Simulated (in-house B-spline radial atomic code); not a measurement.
# Db¹⁰²⁺: ionisation energy by several methods

Aim: the ionisation energy of Db¹⁰²⁺ by several methods, each as the difference of two self-consistent energies (Db¹⁰²⁺ and the next ion, 1s2).

Program: in-house B-spline radial atomic code version 1. Level of theory: scalar-relativistic (X2C), several functionals, spin-polarised; spherical all-electron atom at the radial basis limit. These are calculated values, not measurements, unless marked.

### 1 Starting point

| Property | Result |
| --- | --- |
| element | dubnium (Z = 105) |
| charge | +102 |
| electrons | 3 |
| configuration | [He] 2s1 |
| nucleus | Fermi, rms radius 5.960 fm |

Outer shells as boxes (Hund's rule):

[He] 2s1
```
[He] core
2s [↑ ]
```

Where spins are not typed, each open shell is filled with up spins first.

The configuration is taken from the isoelectronic series, and need not be the lowest at this charge.

### 2 SCAN, a meta-GGA

Settings, as recorded:

```ini
Z = 105
electrons = 3.0
configuration = [He] 2s1
hamiltonian = x2c
method = scan,scan
spin_polarised = True
nucleus = fermi
rms_radius = 5.959947587995139
mass_number = 268
atomic_mass = 268.125669
speed_of_light = 137.035999084
```

The program writes no log. Results of the run, from its result record (rounded, main fields):

```text
{
  "status": "converged",
  "scf [iteration, energy, orbital gradient]": [
    [1, -14964.6063191, 0.501],
    [2, -14964.6121628, 0.00182],
    [3, -14964.6121629, 0.000916],
    [4, -14964.6121629, 0.00046],
    [5, -14964.6121629, 4.04e-06],
    [6, -14964.6121629, 1.65e-06],
    [7, -14964.6121629, 5.22e-07]
  ],
  "energy [hartree]": {"total": -14964.6121629, "kinetic": 23902.1273465, "nuclear": -39022.4626707, "coulomb": 276.183887517, "xc": -120.46072619},
  "orbitals [hartree, bohr; first row names the columns]": [
    ["name", "occ", "eps", "<r>", "<r^2>", "<1/r>", "r_max"],
    ["1s up", 1.0, -6522.8579, 0.0099772, 0.00014849, 194.53, 0.0050579],
    ["1s down", 1.0, -6520.0268, 0.0099795, 0.0001485, 194.42, 0.0050618],
    ["2s up", 1.0, -1686.9998, 0.043522, 0.0023151, 49.847, 0.03763]
  ],
  "sum_r [bohr^k]": {"-1": 438.7976, "1": 0.06347846, "2": 0.002612121},
  "radius_at_0.001 [bohr]": 0.1852,
  "radius_enclosing [bohr]": {"0.5": 0.01228, "0.9": 0.05161, "0.99": 0.08488},
  "slater [hartree]": {"F0(1s up,1s up)": 99.852, "F0(1s up,1s down)": 99.831, "F0(1s up,2s up)": 32.954, "G0(1s up,2s up)": 6.2358, "F0(1s down,1s down)": 99.811, "F0(1s down,2s up)": 32.951, "F0(2s up,2s up)": 21.231},
  "ionisation_energy [hartree]": 1694.17375
}
```

Wall time 0.08 s (1 thread, shared host).

The run also solves the next ion with the same method; the record keeps the difference, ionisation_energy. radius_at_0.001 is where the density falls to 0.001 electrons per bohr³. Meta-GGA runs start from a PBE run whose iterations are not counted.

Radial density 4πr²n(r) and radial functions P(r) = rR(r):

```csv
r (bohr),4πr²n,1s down,2s up
0.000685,50.30,4.7712,2.1784
0.000910,64.60,5.4099,2.4559
0.00121,81.57,6.0841,2.7387
0.00161,100.8,6.7711,3.0096
0.00214,121.0,7.4298,3.2398
0.00284,139.7,8.0045,3.3892
0.00377,153.6,8.4248,3.4029
0.00502,158.1,8.5971,3.2046
0.00667,149.0,8.4146,2.7117
0.00886,125.0,7.7959,1.8471
0.0118,90.13,6.7019,0.5640
0.0157,55.64,5.2224,-1.0572
0.0208,33.43,3.5925,-2.7628
0.0276,26.09,2.0785,-4.1772
0.0367,24.93,0.9509,-4.8078
0.0488,19.11,0.3196,-4.3479
0.0649,9.076,0.0711,-3.0109
0.0862,2.281,0.0093,-1.5102
0.115,0.2407,0.0006,-0.4906
0.152,0.009475,0.0000,-0.0973
```

On the record's full grid the radial density has clear maxima near r = 0.0050 bohr.

X-ray form factor of the spherical density:

```csv
sinθ/λ (1/Å),f (electrons)
0,3.000
0.1,3.000
0.2,2.999
0.3,2.998
0.4,2.997
0.6,2.993
0.8,2.988
1,2.981
1.4,2.963
1.8,2.939
2.5,2.886
4,2.729
6,2.473
```

### 3 BLYP, a GGA

Changes to the settings of step 2:

```diff
@@ -4,3 +4,3 @@
 hamiltonian = x2c
-method = scan,scan
+method = b88,lyp
 spin_polarised = True
```

Results of the run:

```text
{
  "status": "converged",
  "iterations": 6,
  "energy [hartree]": {"total": -14967.9115036, "kinetic": 23920.6626855, "nuclear": -39041.0149817, "coulomb": 276.236846273, "xc": -123.796053627},
  "orbitals [hartree, bohr; first row names the columns]": [
    ["name", "occ", "eps", "<r>"],
    ["1s up", 1.0, -6519.7251, 0.0099789],
    ["1s down", 1.0, -6517.2184, 0.0099795],
    ["2s up", 1.0, -1686.6369, 0.043508]
  ],
  "sum_r [bohr^k]": {"-1": 439.0528, "1": 0.06346603, "2": 0.002611126},
  "ionisation_energy [hartree]": 1694.92915
}
```

Wall time 0.05 s (1 thread, shared host).

### 4 PW91, a GGA

Changes to the settings of step 3:

```diff
@@ -4,3 +4,3 @@
 hamiltonian = x2c
-method = b88,lyp
+method = pw91,pw91
 spin_polarised = True
```

Results of the run:

```text
{
  "status": "converged",
  "iterations": 6,
  "energy [hartree]": {"total": -14967.1541879, "kinetic": 23918.7841471, "nuclear": -39039.1308044, "coulomb": 276.225416166, "xc": -123.032946799},
  "orbitals [hartree, bohr; first row names the columns]": [
    ["name", "occ", "eps", "<r>"],
    ["1s up", 1.0, -6519.6969, 0.0099793],
    ["1s down", 1.0, -6517.093, 0.0099803],
    ["2s up", 1.0, -1686.5987, 0.043511]
  ],
  "sum_r [bohr^k]": {"-1": 439.0279, "1": 0.06347015, "2": 0.002611612},
  "ionisation_energy [hartree]": 1694.99712
}
```

Run time: 0.05 s. Hardware: 1 thread, shared host.

### 5 AM05, a GGA

Changes to the settings of step 4:

```diff
@@ -4,3 +4,3 @@
 hamiltonian = x2c
-method = pw91,pw91
+method = am05
 spin_polarised = True
```

Results of the run:

```text
{
  "status": "converged",
  "iterations": 6,
  "energy [hartree]": {"total": -14953.5236524, "kinetic": 23877.1578047, "nuclear": -38997.3787964, "coulomb": 275.979820383, "xc": -109.282481131},
  "orbitals [hartree, bohr; first row names the columns]": [
    ["name", "occ", "eps", "<r>"],
    ["1s up", 1.0, -6513.7267, 0.0099872],
    ["1s down", 1.0, -6511.2235, 0.0099879],
    ["2s up", 1.0, -1685.2367, 0.043536]
  ],
  "sum_r [bohr^k]": {"-1": 438.4915, "1": 0.06351061, "2": 0.002614328},
  "ionisation_energy [hartree]": 1693.33023
}
```

Wall time 0.05 s (1 thread, shared host).

### 6 BP86, a GGA

Changes to the settings of step 5:

```diff
@@ -4,3 +4,3 @@
 hamiltonian = x2c
-method = am05
+method = b88,p86
 spin_polarised = True
```

Results of the run:

```text
{
  "status": "converged",
  "iterations": 6,
  "energy [hartree]": {"total": -14968.2492996, "kinetic": 23920.9114682, "nuclear": -39041.2652086, "coulomb": 276.239158552, "xc": -124.134717713},
  "orbitals [hartree, bohr; first row names the columns]": [
    ["name", "occ", "eps", "<r>"],
    ["1s up", 1.0, -6519.858, 0.0099789],
    ["1s down", 1.0, -6517.368, 0.0099795],
    ["2s up", 1.0, -1686.6713, 0.043507]
  ],
  "sum_r [bohr^k]": {"-1": 439.0558, "1": 0.06346538, "2": 0.002611078},
  "ionisation_energy [hartree]": 1694.95467
}
```

Run time: 0.1 s. Hardware: 1 thread, shared host.

### 7 TPSSh, a global hybrid

Changes to the settings of step 6:

```diff
@@ -4,3 +4,3 @@
 hamiltonian = x2c
-method = b88,p86
+method = tpssh
 spin_polarised = True
```

Results of the run:

```text
{
  "status": "converged",
  "iterations": 8,
  "energy [hartree]": {"total": -14965.289895, "kinetic": 23905.1285009, "nuclear": -39025.4721472, "coulomb": 276.195874838, "exact_exchange": -11.6684590892, "xc": -109.473664495},
  "orbitals [hartree, bohr; first row names the columns]": [
    ["name", "occ", "eps", "<r>"],
    ["1s up", 1.0, -6524.641, 0.0099767],
    ["1s down", 1.0, -6521.565, 0.0099797],
    ["2s up", 1.0, -1687.5116, 0.043516]
  ],
  "sum_r [bohr^k]": {"-1": 438.8404, "1": 0.06347196, "2": 0.002611581},
  "ionisation_energy [hartree]": 1694.66807
}
```

It took 0.1 s on 1 thread, shared host.

### 8 r2SCAN0, a global hybrid

Changes to the settings of step 7:

```diff
@@ -4,3 +4,3 @@
 hamiltonian = x2c
-method = tpssh
+method = r2scan0
 spin_polarised = True
```

Results of the run:

```text
{
  "status": "converged",
  "iterations": 6,
  "energy [hartree]": {"total": -14963.6391863, "kinetic": 23895.7864689, "nuclear": -39016.116533, "coulomb": 276.16750096, "exact_exchange": -29.16908657, "xc": -90.3075365366},
  "orbitals [hartree, bohr; first row names the columns]": [
    ["name", "occ", "eps", "<r>"],
    ["1s up", 1.0, -6531.3071, 0.0099746],
    ["1s down", 1.0, -6527.6475, 0.0099795],
    ["2s up", 1.0, -1688.7735, 0.043526]
  ],
  "sum_r [bohr^k]": {"-1": 438.7112, "1": 0.06347985, "2": 0.00261221},
  "ionisation_energy [hartree]": 1694.13063
}
```

Run time: 0.09 s. Hardware: 1 thread, shared host.

### 9 All methods side by side

| method | rung | total energy (hartree) | ΔSCF (eV) | −ε highest (eV) |
| --- | --- | --- | --- | --- |
| BLYP | GGA | -14967.9115 | 46121.4 | 45895.7 (2s up) |
| PW91 | GGA | -14967.1542 | 46123.2 | 45894.7 (2s up) |
| AM05 | GGA | -14953.5237 | 46077.9 | 45857.6 (2s up) |
| BP86 | GGA | -14968.2493 | 46122.1 | 45896.7 (2s up) |
| SCAN | meta-GGA | -14964.6122 | 46100.8 | 45905.6 (2s up) |
| TPSSh | global hybrid | -14965.2899 | 46114.3 | 45919.5 (2s up) |
| r2SCAN0 | global hybrid | -14963.6392 | 46099.6 | 45953.9 (2s up) |

**Reading.** For the ionisation energy the methods span 45.4 eV, from AM05 (46077.9 eV) to PW91 (46123.2 eV), which is 0.098 % of the mean. No tabulated value is at hand. Relativistic terms that a run leaves out are large in so heavy an atom.

What each method cost (CPU seconds, one thread, shared host; runs marked * also made radial tables):

| method | CPU time |
| --- | --- |
| BLYP* | 0.05 s |
| PW91* | 0.05 s |
| AM05 | 0.05 s |
| SCAN* | 0.08 s |
| r2SCAN0 | 0.09 s |
| BP86 | 0.1 s |
| TPSSh | 0.1 s |
